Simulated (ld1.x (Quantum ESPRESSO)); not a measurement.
# Eu: generating and testing a TM potential, part 2 of 2

Do these settings give a usable potential? It is generated, then checked for transferability, scattering, ghosts and hardness.

ld1.x (Quantum ESPRESSO) 7.5; PBEsol, scalar-relativistic. The steps go on from the part before.

### Step 3. Testing the new file in other configurations

Input file Eu.test.in:

```
 &input
   title='Eu', zed=63., rel=1, dft='PBESOL', iswitch=2,
   config='[Xe] 4f7 5d0 6s2 6p0'
 /
 &test
   file_pseudo='Eu.UPF', nconf=8,
   configts(1)='4f7 5d0 6s2 6p0',
   configts(2)='4f7 5d0 6s1 6p0',
   configts(3)='4f7 5d0 6s0 6p0',
   configts(4)='4f6 5d0 6s0 6p0',
   configts(5)='4f7 5d1 6s1 6p0',
   configts(6)='4f6 5d1 6s2 6p0',
   configts(7)='4f7 5d0 6s1 6p1',
   configts(8)='4f7 5d0.5 6s1.5 6p0'
 /
```

On the command line:

```
$ ld1.x < Eu.test.in > Eu.test.out
```

Eu.test.out, the pseudopotential blocks, each with the warnings that came before it:

```text
     ---------------------- Testing the pseudopotential ----------------------

     Eu
     scalar relativistic calculation

     atomic number is 63.00   valence charge is  9.00
     dft =PBESOL   lsd =0 sic =0 latt =0  beta=0.20 tr2=1.0E-14
     mesh =1261 r(mesh) = 100.16965 xmin = -7.00 dx = 0.01250

     n l     nl             e AE (Ry)        e PS (Ry)    De AE-PS (Ry)
     4 3     4F   1( 7.00)       -0.20258       -0.20258       -0.00000
     3 2     5D   1( 0.00)       -0.11575       -0.11575       -0.00000
     1 0     6S   1( 2.00)       -0.26760       -0.26760        0.00000
     2 1     6P   1( 0.00)       -0.08668       -0.08668        0.00000

     eps = 2.6E-15  iter =  7

     Etot =  -21680.610364 Ry,  -10840.305182 Ha, -294979.731335 eV
     Etotps =  -148.239514 Ry,     -74.119757 Ha,   -2016.901338 eV

     Ekin =     161.589049 Ry,      80.794524 Ha,    2198.531008 eV
     Encl =    -114.744634 Ry,     -57.372317 Ha,   -1561.180282 eV
     Ehrt =      52.708145 Ry,      26.354073 Ha,     717.130851 eV
     Ecxc =    -114.548929 Ry,     -57.274464 Ha,   -1558.517572 eV
     (Ecc =     -94.562486 Ry,     -47.281243 Ha,   -1286.588167 eV)
     Epseu=    -133.243145 Ry,     -66.621573 Ha,   -1812.865342 eV

     ---------------------- End of pseudopotential test ----------------------

     ---------------------- Testing the pseudopotential ----------------------

     Eu
     scalar relativistic calculation

     atomic number is 63.00   valence charge is  9.00
     dft =PBESOL   lsd =0 sic =0 latt =0  beta=0.20 tr2=1.0E-14
     mesh =1261 r(mesh) = 100.16965 xmin = -7.00 dx = 0.01250

     n l     nl             e AE (Ry)        e PS (Ry)    De AE-PS (Ry)
     4 3     4F   1( 7.00)       -0.65801       -0.66096        0.00296
     3 2     5D   1( 0.00)       -0.52492       -0.52760        0.00268
     1 0     6S   1( 1.00)       -0.62627       -0.62834        0.00207
     2 1     6P   1( 0.00)       -0.38991       -0.39245        0.00255

     eps = 2.3E-15  iter =  9

     Etot =  -21680.166761 Ry,  -10840.083381 Ha, -294973.695806 eV
     Etotps =  -147.795004 Ry,     -73.897502 Ha,   -2010.853472 eV
     dEtot_ae =       0.443603 Ry
     dEtot_ps =       0.444510 Ry,   Delta E=      -0.000907 Ry

     Ekin =     161.933831 Ry,      80.966916 Ha,    2203.222011 eV
     Encl =    -110.815519 Ry,     -55.407760 Ha,   -1507.721947 eV
     Ehrt =      48.883544 Ry,      24.441772 Ha,     665.094492 eV
     Ecxc =    -114.277004 Ry,     -57.138502 Ha,   -1554.817844 eV
     (Ecc =     -94.562486 Ry,     -47.281243 Ha,   -1286.588167 eV)
     Epseu=    -133.519856 Ry,     -66.759928 Ha,   -1816.630185 eV

     ---------------------- End of pseudopotential test ----------------------

     ---------------------- Testing the pseudopotential ----------------------

     Eu
     scalar relativistic calculation

     atomic number is 63.00   valence charge is  9.00
     dft =PBESOL   lsd =0 sic =0 latt =0  beta=0.20 tr2=1.0E-14
     mesh =1261 r(mesh) = 100.16965 xmin = -7.00 dx = 0.01250

     n l     nl             e AE (Ry)        e PS (Ry)    De AE-PS (Ry)
     4 3     4F   1( 7.00)       -1.18888       -1.20473        0.01585  !
     3 2     5D   1( 0.00)       -0.99657       -1.00797        0.01139  !
     1 0     6S   1( 0.00)       -1.01370       -1.02415        0.01044  !
     2 1     6P   1( 0.00)       -0.71589       -0.74527        0.02939  !

     eps = 9.1E-15  iter =  9

     Etot =  -21679.348672 Ry,  -10839.674336 Ha, -294962.565144 eV
     Etotps =  -146.971346 Ry,     -73.485673 Ha,   -1999.647029 eV
     dEtot_ae =       1.261692 Ry
     dEtot_ps =       1.268168 Ry,   Delta E=      -0.006477 Ry

     Ekin =     162.327187 Ry,      81.163593 Ha,    2208.573889 eV
     Encl =    -106.346971 Ry,     -53.173485 Ha,   -1446.924251 eV
     Ehrt =      44.832236 Ry,      22.416118 Ha,     609.973644 eV
     Ecxc =    -113.989195 Ry,     -56.994598 Ha,   -1550.902009 eV
     (Ecc =     -94.562486 Ry,     -47.281243 Ha,   -1286.588167 eV)
     Epseu=    -133.794602 Ry,     -66.897301 Ha,   -1820.368302 eV

     ---------------------- End of pseudopotential test ----------------------

     Warning: n=1, l=0 expected 0 nodes, found 1
     Warning: n=2, l=1 expected 0 nodes, found 1
     Warning: n=4, l=3 expected 0 nodes, found 1
     ---------------------- Testing the pseudopotential ----------------------

     Eu
     scalar relativistic calculation

     atomic number is 63.00   valence charge is  9.00
     dft =PBESOL   lsd =0 sic =0 latt =0  beta=0.20 tr2=1.0E-14
     mesh =1261 r(mesh) = 100.16965 xmin = -7.00 dx = 0.01250

     n l     nl             e AE (Ry)        e PS (Ry)    De AE-PS (Ry)
     4 3     4F   1( 6.00)       -2.43627       -2.78194        0.34566  !
     3 2     5D   1( 0.00)       -1.80325       -1.89485        0.09160  !
     1 0     6S   1( 0.00)       -1.62093       -1.62093        0.00000
     2 1     6P   1( 0.00)       -1.23618       -1.23618        0.00000

     eps = 4.7E-16  iter =  7

     Etot =  -21677.552238 Ry,  -10838.776119 Ha, -294938.123406 eV
     Etotps =  -144.997214 Ry,     -72.498607 Ha,   -1972.787592 eV
     dEtot_ae =       3.058126 Ry
     dEtot_ps =       3.242301 Ry,   Delta E=      -0.184174 Ry

     Ekin =     145.849128 Ry,      72.924564 Ha,    1984.378476 eV
     Encl =     -93.445194 Ry,     -46.722597 Ha,   -1271.386629 eV
     Ehrt =      34.428387 Ry,      17.214193 Ha,     468.422064 eV
     Ecxc =    -111.697146 Ry,     -55.848573 Ha,   -1519.717085 eV
     (Ecc =     -94.562486 Ry,     -47.281243 Ha,   -1286.588167 eV)
     Epseu=    -120.132389 Ry,     -60.066194 Ha,   -1634.484419 eV

     ---------------------- End of pseudopotential test ----------------------

     ---------------------- Testing the pseudopotential ----------------------

     Eu
     scalar relativistic calculation

     atomic number is 63.00   valence charge is  9.00
     dft =PBESOL   lsd =0 sic =0 latt =0  beta=0.20 tr2=1.0E-14
     mesh =1261 r(mesh) = 100.16965 xmin = -7.00 dx = 0.01250

     n l     nl             e AE (Ry)        e PS (Ry)    De AE-PS (Ry)
     4 3     4F   1( 7.00)       -0.13206       -0.11143       -0.02063  !
     3 2     5D   1( 1.00)       -0.07840       -0.07700       -0.00140
     1 0     6S   1( 1.00)       -0.24324       -0.24452        0.00129
     2 1     6P   1( 0.00)       -0.07754       -0.07912        0.00158

     eps = 6.3E-15  iter = 15

     Etot =  -21680.451232 Ry,  -10840.225616 Ha, -294977.566225 eV
     Etotps =  -148.078655 Ry,     -74.039328 Ha,   -2014.712744 eV
     dEtot_ae =       0.159133 Ry
     dEtot_ps =       0.160859 Ry,   Delta E=      -0.001726 Ry

     Ekin =     161.802202 Ry,      80.901101 Ha,    2201.431112 eV
     Encl =    -115.091027 Ry,     -57.545513 Ha,   -1565.893194 eV
     Ehrt =      53.388419 Ry,      26.694210 Ha,     726.386450 eV
     Ecxc =    -114.651724 Ry,     -57.325862 Ha,   -1559.916174 eV
     (Ecc =     -94.562486 Ry,     -47.281243 Ha,   -1286.588167 eV)
     Epseu=    -133.526526 Ry,     -66.763263 Ha,   -1816.720937 eV

     ---------------------- End of pseudopotential test ----------------------

     ---------------------- Testing the pseudopotential ----------------------

     Eu
     scalar relativistic calculation

     atomic number is 63.00   valence charge is  9.00
     dft =PBESOL   lsd =0 sic =0 latt =0  beta=0.20 tr2=1.0E-14
     mesh =1261 r(mesh) = 100.16965 xmin = -7.00 dx = 0.01250

     n l     nl             e AE (Ry)        e PS (Ry)    De AE-PS (Ry)
     4 3     4F   1( 6.00)       -0.61735       -0.86086        0.24350  !
     3 2     5D   1( 1.00)       -0.19552       -0.22906        0.03354  !
     1 0     6S   1( 2.00)       -0.30007       -0.29748       -0.00260
     2 1     6P   1( 0.00)       -0.09677       -0.11122        0.01444  !

     eps = 2.6E-15  iter = 14

     Etot =  -21680.359526 Ry,  -10840.179763 Ha, -294976.318511 eV
     Etotps =  -147.886299 Ry,     -73.943150 Ha,   -2012.095607 eV
     dEtot_ae =       0.250838 Ry
     dEtot_ps =       0.353215 Ry,   Delta E=      -0.102377 Ry

     Ekin =     146.875119 Ry,      73.437560 Ha,    1998.337802 eV
     Encl =    -108.552889 Ry,     -54.276444 Ha,   -1476.937292 eV
     Ehrt =      48.237938 Ry,      24.118969 Ha,     656.310587 eV
     Ecxc =    -113.116226 Ry,     -56.558113 Ha,   -1539.024656 eV
     (Ecc =     -94.562486 Ry,     -47.281243 Ha,   -1286.588167 eV)
     Epseu=    -121.330243 Ry,     -60.665121 Ha,   -1650.782048 eV

     ---------------------- End of pseudopotential test ----------------------

     ---------------------- Testing the pseudopotential ----------------------

     Eu
     scalar relativistic calculation

     atomic number is 63.00   valence charge is  9.00
     dft =PBESOL   lsd =0 sic =0 latt =0  beta=0.20 tr2=1.0E-14
     mesh =1261 r(mesh) = 100.16965 xmin = -7.00 dx = 0.01250

     n l     nl             e AE (Ry)        e PS (Ry)    De AE-PS (Ry)
     4 3     4F   1( 7.00)       -0.29955       -0.29890       -0.00065
     3 2     5D   1( 0.00)       -0.18776       -0.18859        0.00083
     1 0     6S   1( 1.00)       -0.32070       -0.32115        0.00045
     2 1     6P   1( 1.00)       -0.13123       -0.13091       -0.00032

     eps = 9.8E-15  iter = 22

     Etot =  -21680.425224 Ry,  -10840.212612 Ha, -294977.212378 eV
     Etotps =  -148.053874 Ry,     -74.026937 Ha,   -2014.375572 eV
     dEtot_ae =       0.185140 Ry
     dEtot_ps =       0.185640 Ry,   Delta E=      -0.000500 Ry

     Ekin =     161.890875 Ry,      80.945438 Ha,    2202.637571 eV
     Encl =    -114.082331 Ry,     -57.041165 Ha,   -1552.169180 eV
     Ehrt =      51.917997 Ry,      25.958999 Ha,     706.380340 eV
     Ecxc =    -114.479619 Ry,     -57.239809 Ha,   -1557.574560 eV
     (Ecc =     -94.562486 Ry,     -47.281243 Ha,   -1286.588167 eV)
     Epseu=    -133.300797 Ry,     -66.650399 Ha,   -1813.649743 eV

     ---------------------- End of pseudopotential test ----------------------

     ---------------------- Testing the pseudopotential ----------------------

     Eu
     scalar relativistic calculation

     atomic number is 63.00   valence charge is  9.00
     dft =PBESOL   lsd =0 sic =0 latt =0  beta=0.20 tr2=1.0E-14
     mesh =1261 r(mesh) = 100.16965 xmin = -7.00 dx = 0.01250

     n l     nl             e AE (Ry)        e PS (Ry)    De AE-PS (Ry)
     4 3     4F   1( 7.00)       -0.16199       -0.14952       -0.01247  !
     3 2     5D   1( 0.50)       -0.09357       -0.09213       -0.00144
     1 0     6S   1( 1.50)       -0.25327       -0.25357        0.00030
     2 1     6P   1( 0.00)       -0.08056       -0.08113        0.00058

     eps = 8.7E-15  iter =  9

     Etot =  -21680.532405 Ry,  -10840.266203 Ha, -294978.670647 eV
     Etotps =  -148.161025 Ry,     -74.080513 Ha,   -2015.833446 eV
     dEtot_ae =       0.077959 Ry
     dEtot_ps =       0.078489 Ry,   Delta E=      -0.000529 Ry

     Ekin =     161.705426 Ry,      80.852713 Ha,    2200.114406 eV
     Encl =    -114.962710 Ry,     -57.481355 Ha,   -1564.147356 eV
     Ehrt =      53.104431 Ry,      26.552215 Ha,     722.522592 eV
     Ecxc =    -114.607989 Ry,     -57.303995 Ha,   -1559.321134 eV
     (Ecc =     -94.562486 Ry,     -47.281243 Ha,   -1286.588167 eV)
     Epseu=    -133.400183 Ry,     -66.700092 Ha,   -1815.001954 eV

     ---------------------- End of pseudopotential test ----------------------
```

The tests as a table, with energies relative to 4f7 5d0 6s2 6p0. A star marks tests that logged a warning.

```tsv
valence configuration	charge	ΔE all-electron (eV)	error AE − PS (meV)
4f7 5d0 6s1 6p0	+1	6.036	-12
4f7 5d0 6s0 6p0	+2	17.166	-88
4f6 5d0 6s0 6p0 *	+3	41.608	-2506
4f7 5d1 6s1 6p0	0	2.165	-23
4f6 5d1 6s2 6p0	0	3.413	-1393
4f7 5d0 6s1 6p1	0	2.519	-6.8
4f7 5d0.5 6s1.5 6p0	0	1.061	-7.2
```

### Step 4. Logarithmic derivatives

Taken from the files of the generation run. The phase is arctan(r·u′/u) with u = r·R, unwrapped, with energies in Ry. A pole is an energy at which the radial function vanishes at the test radius. The pseudo phase is shifted by a multiple of π to meet the all-electron one at the reference energy. Levels narrower than the energy grid can be missing from the poles. The last column is the largest difference on the grid between −1 and +1 Ry.

| channel | radius (bohr) | reference (Ry) | poles AE | poles PS | window around the reference with phases within 0.05 rad (Ry) | largest difference near zero (rad) |
| --- | --- | --- | --- | --- | --- | --- |
| s | 4.32 | -0.27 | 0.34, 3.48 | 0.34, 3.33 | below 1.6 | 0.004 |
| p | 4.32 | -0.09 | -1.75, 0.97, 4.33 | 0.51, 1.67 | -1.7 to 0.1 | 2.783 |
| d | 4.32 | -0.12 | 0.08, 2.22 | 0.09, 2.85 | below 0.5 | 0.482 |
| f | 4.32 | -0.20 | -0.19, 1.62, 4.20 | -0.19, 2.60 | below 0.2 | 1.082 |

Phases (rad) along the scan:

```
E (Ry)    p AE     p PS    f AE    f PS
 -2.00   1.385   -1.749   1.419   1.419
 -1.52  -1.766   -1.780   1.400   1.401
 -1.04  -1.828   -1.836   1.373   1.375
 -0.56  -1.959   -1.967   1.327   1.333
 -0.08  -2.694   -2.694  -1.874  -1.855
  0.40  -4.438   -4.555  -2.177  -2.049
  0.88  -4.688   -7.471  -4.025  -2.942
  1.36  -4.800   -7.794  -4.616  -4.316
  1.84  -4.937   -7.880  -4.775  -4.579
  2.32  -5.532   -7.949  -4.965  -4.676
  2.80  -7.466   -8.050  -6.657  -4.735
  3.28  -7.718   -8.420  -7.667  -4.788
  3.76  -7.799  -10.499  -7.795  -4.856
  4.24  -7.846  -10.845  -7.858  -5.004
  4.72  -7.885  -10.936  -7.912  -5.985
```

### Step 5. Plane-wave convergence, by spherical Bessel functions

A separate test, outside the generator: the pseudo-atom's Hamiltonian at the reference potential is diagonalised in spherical Bessel functions j_l(qr) that vanish at 20 bohr, with q² up to the cutoff.

All-electron valence levels (Ry): 6s -0.2676, 5d -0.1158, 4f -0.2026, 6p -0.0867. The lowest levels of each channel (Ry) by cutoff; the last column sums, over occupied levels, occupation times the distance from the level at 400 Ry. A positive value at high cutoff is not a bound level.

```csv
cutoff (Ry),s #1,s #2,d #1,f #1,p #1,Σ f·Δε (mRy)
8,-3.5648,-0.2675,-0.0829,0.0943,-0.0827,2078.7
21,-3.6175,-0.2676,-0.1157,0.0943,-0.0865,2078.4
50,-3.6211,-0.2676,-0.1158,0.0943,-0.0866,2078.4
90,-3.6212,-0.2676,-0.1158,0.0942,-0.0866,2077.7
180,-3.6212,-0.2676,-0.1158,-0.2021,-0.0866,3.4
260,-3.6212,-0.2676,-0.1158,-0.2025,-0.0866,0.6
350,-3.6212,-0.2676,-0.1158,-0.2026,-0.0866,0.0
400,-3.6212,-0.2676,-0.1158,-0.2026,-0.0866,0.0
```

The sum stays within 10 mRy from 180 Ry and within 1 mRy from 260 Ry. The sum leaves out empty levels, which can need more. Ghost test: ghost state, bound below the all-electron valence or empty levels of the same l: s at -49.3 eV.

### Step 6. What came out

The summary covers parts 1 to 2.

| quantity | value |
| --- | --- |
| cutoffs for 10 and 1 mRy, occupied levels | 180 Ry and 260 Ry |
| bound ghosts | s at -49.27 eV |
| largest test error (AE − PS) | -2506 meV, for 4f6 5d0 6s0 6p0 (this test logged a warning) |
| largest phase difference near zero energy, channels read | 2.783 rad |

What this shows: A bound ghost (s) makes it unfit for use: electrons can fall into a state that the atom doesn't have. By total energies transferability is poor: the largest error is 2506 meV on 41.6 eV, for 4f6 5d0 6s0 6p0. By its cutoff, 180 Ry for the looser tolerance, it is very hard. The slowest occupied level is 4f: taken alone it needs 180 Ry to come within 1 mRy, against 8 Ry for 6s. Of the channels read, p scatters worst near zero energy, by up to 2.78 rad. The pseudo curves have a pole with no partner nearby in the atom's: p at 0.51 Ry. At positive energy that is a spurious or a displaced resonance. These are tests on the free atom; a crystal test is still owed.

Cost: the run behind this took 2.7 s on one thread of Arm Neoverse N1. The machine was shared with other jobs, which can slow a run.
